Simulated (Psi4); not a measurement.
**wB97X/def2-SVP (core potential) run of InSiNH6 (SMILES N[SiH2][InH2])**

Aim: the vertical singlet–triplet gap of InSiNH6 at wB97X/def2-SVP (core potential), from 2 runs. 

Program for the calculation: Psi4 1.11.

4 further runs of the same task are left out: 4 that didn't finish. Runs told in other sessions of the task aren't counted.

## 1. The system as given

InSiNH6: 9 atoms, total charge 0, spin state singlet. As SMILES, `N[SiH2][InH2]`. The coordinates come from a PBE0-D4/def2-TZVP relaxation. This is one conformer, not always the lowest.

Bond lengths: N1–Si2 1.729 Å, Si2–In3 2.572 Å, N1–H4 1.007 Å, N1–H5 1.008 Å, Si2–H6 1.491 Å, Si2–H7 1.501 Å, In3–H8 1.735 Å, In3–H9 1.730 Å. Some angles: N1–Si2–In3 109.0°, N1–Si2–H6 107.5°, N1–Si2–H7 115.0°, In3–Si2–H6 111.6°, In3–Si2–H7 108.8°, Si2–N1–H4 119.3°, Si2–N1–H5 120.1°, Si2–In3–H8 120.6°, Si2–In3–H9 122.7°, H6–Si2–H7 104.9°.

## 2. A single-point energy at wB97X/def2-SVP (core potential)

Contents of input.dat:

```
memory 2200 mb

molecule mol {
  N
  Si 1 r2
  In 2 r3 1 a3
  H 1 r4 2 a4 3 d4
  H 1 r5 4 a5 2 d5
  H 2 r6 1 a6 4 d6
  H 2 r7 6 a7 1 d7
  H 3 r8 2 a8 6 d8
  H 3 r9 8 a9 4 d9

  r2 = 1.728524
  r3 = 2.572264
  a3 = 108.97363
  r4 = 1.006988
  a4 = 119.30977
  d4 = -40.8945
  r5 = 1.008252
  a5 = 110.71015
  d5 = 145.73307
  r6 = 1.490552
  a6 = 107.45882
  d6 = -161.93911
  r7 = 1.501149
  a7 = 104.93763
  d7 = 122.89153
  r8 = 1.735444
  a8 = 120.64998
  d8 = 138.98249
  r9 = 1.7304
  a9 = 116.62594
  d9 = 176.14054
  symmetry c1
  no_reorient
  no_com
}

set basis def2-SVP
set puream true
set e_convergence 1e-09
set d_convergence 1e-08
set scf_type pk
set dft_radial_points 99
set dft_spherical_points 590

energy('wb97x')
print_variables()
```

Run with:

```bash
$ psi4 input.dat output.dat -n 1
```

output.dat:

```text
[...]
    !!!  WARNING: ECP capability is in beta. Please check occupations closely.  !!!
[...]
  Running in c1 symmetry.
[...]
  Nuclear repulsion =  171.526677729748712
[...]
  Multiplicity = 1
[...]
  Nalpha       = 24
  Nbeta        = 24
[...]
    Number of basis functions: 88
[...]
   @RKS iter   1:  -537.69856782096974   -1.36877e+00   6.48037e-03 DIIS/ADIIS
[...]
   @RKS iter  11:  -537.85407791199657   -2.38742e-11   8.72956e-09 DIIS
[...]
    Orbital Energies [Eh]
    ---------------------
    Doubly Occupied:
       1A    -66.113959     2A    -14.380677     3A     -5.381283
       4A     -4.777725     5A     -3.741180     6A     -3.740464
       7A     -3.740045     8A     -3.194902     9A     -3.181438
      10A     -3.181269    11A     -0.960000    12A     -0.881742
      13A     -0.874799    14A     -0.874059    15A     -0.871522
      16A     -0.868097    17A     -0.647779    18A     -0.596530
      19A     -0.523517    20A     -0.495393    21A     -0.448300
      22A     -0.378967    23A     -0.362082    24A     -0.333268
[...]
  @RKS Final Energy:  -537.85407791199657
   => Energetics <=
    Nuclear Repulsion Energy =            171.5266777297487124
    One-Electron Energy =               -1155.6947592200533563
    Two-Electron Energy =                 479.6659952680470838
    DFT Exchange-Correlation Energy =     -33.3519916897390090
    Empirical Dispersion Energy =           0.0000000000000000
    VV10 Nonlocal Energy =                  0.0000000000000000
    Total Energy =                       -537.8540779119965691
[...]
 Multipole Moments:
 ------------------------------------------------------------------------------------
     Multipole            Electronic (a.u.)      Nuclear  (a.u.)        Total (a.u.)
 ------------------------------------------------------------------------------------
 L = 1.  Multiply by 2.5417464519 to convert [e a0] to [Debye]
 Dipole X            :         -0.3853085            0.6368945            0.2515860
 Dipole Y            :        -52.3272781           52.5313850            0.2041070
 Dipole Z            :         30.7483818          -31.2094164           -0.4610346
 Magnitude           :                                                    0.5634785
[...]
```

Wall time 14 s (1 thread of Intel Xeon 6975P-C (Granite Rapids), shared host); peak memory 1.4 GiB.

## 3. The triplet at the same level

Contents of input.inp:

```
memory 2200 MB

molecule system {
  0 3
  N
  Si 1 1.728524
  In 2 2.572264 1 108.97363
  H 1 1.006988 2 119.30977 3 -40.8945
  H 1 1.008252 4 110.71015 2 145.73307
  H 2 1.490552 1 107.45882 4 -161.93911
  H 2 1.501149 6 104.93763 1 122.89153
  H 3 1.735444 2 120.64998 6 138.98249
  H 3 1.7304 8 116.62594 4 176.14054
  symmetry c1
}

set {
  basis def2-SVP
  reference uks
  puream true
  e_convergence 1e-09
  d_convergence 1e-08
  scf_type pk
  dft_radial_points 99
  dft_spherical_points 590
  maxiter 100
}

E, wfn = energy('wb97x', return_wfn=True)
oeprop(wfn, 'MAYER_INDICES', 'LOWDIN_CHARGES', 'DIPOLE', title='WB97X')
print_variables()
```

Run with:

```bash
$ psi4 -n 1 input.inp input.out
```

input.out:

```text
[...]
    !!!  WARNING: ECP capability is in beta. Please check occupations closely.  !!!
[...]
  Running in c1 symmetry.
[...]
  Nuclear repulsion =  171.526677729748712
[...]
  Multiplicity = 3
[...]
  Nalpha       = 25
  Nbeta        = 23
[...]
    Number of basis functions: 88
[...]
   @UKS iter   1:  -537.57322334360674   -1.24348e+00   6.15584e-03 DIIS/ADIIS
[...]
   @UKS iter  18:  -537.71593485441258   -1.55751e-11   8.20004e-09 DIIS
[...]
   @S^2 Observed:                2.004889297E+00
[...]
    Orbital Energies [Eh]
    ---------------------
    Alpha Occupied:
       1A    -66.183720     2A    -14.422569     3A     -5.448294
       4A     -4.770889     5A     -3.812058     6A     -3.806636
       7A     -3.805225     8A     -3.184065     9A     -3.176773
      10A     -3.175027    11A     -1.001170    12A     -0.875166
      13A     -0.873762    14A     -0.866654    15A     -0.863435
      16A     -0.858101    17A     -0.701086    18A     -0.635607
      19A     -0.553204    20A     -0.533500    21A     -0.492819
      22A     -0.405953    23A     -0.385941    24A     -0.384755
      25A     -0.197358
    Alpha Virtual:
[...]
  @UKS Final Energy:  -537.71593485441258
   => Energetics <=
    Nuclear Repulsion Energy =            171.5266777297487124
    One-Electron Energy =               -1154.4964371497324009
    Two-Electron Energy =                 478.5424744561445323
    DFT Exchange-Correlation Energy =     -33.2886498905733745
    Empirical Dispersion Energy =           0.0000000000000000
    VV10 Nonlocal Energy =                  0.0000000000000000
    Total Energy =                       -537.7159348544125805
  UHF NO Occupations:
  HONO-2 :   23  A 1.9992139
  HONO-1 :   24  A 1.0000000
[...]
 Multipole Moments:
 ------------------------------------------------------------------------------------
     Multipole            Electronic (a.u.)      Nuclear  (a.u.)        Total (a.u.)
 ------------------------------------------------------------------------------------
 L = 1.  Multiply by 2.5417464519 to convert [e a0] to [Debye]
 Dipole X            :         -0.2942063            0.6368945            0.3426882
 Dipole Y            :        -51.1159124           52.5313850            1.4154726
 Dipole Z            :         30.2540995          -31.2094164           -0.9553169
 Magnitude           :                                                    1.7417314
[...]
```

Wall time 27 s (1 thread of Intel Xeon 6975P-C (Granite Rapids), shared host); peak memory 1.4 GiB.

## 4. Summary of results

Level: wB97X/def2-SVP (core potential).

```
                                        quantity          value
                           singlet: total energy  -537.85408 Eh
                          singlet: dipole moment         1.43 D
                            singlet: HOMO energy       -9.07 eV
                            singlet: LUMO energy       -0.11 eV
                          singlet: HOMO–LUMO gap        8.96 eV
                           triplet: total energy  -537.71593 Eh
                          triplet: dipole moment         4.43 D
     triplet: HOMO energy (highest over α and β)       -5.37 eV
      triplet: LUMO energy (lowest over α and β)       -3.65 eV
                                   triplet: ⟨S²⟩          2.005
vertical energy of the triplet above the singlet       3.759 eV
```

**Reading.** At this shape the triplet lies 3.76 eV (363 kJ/mol) above the singlet. 
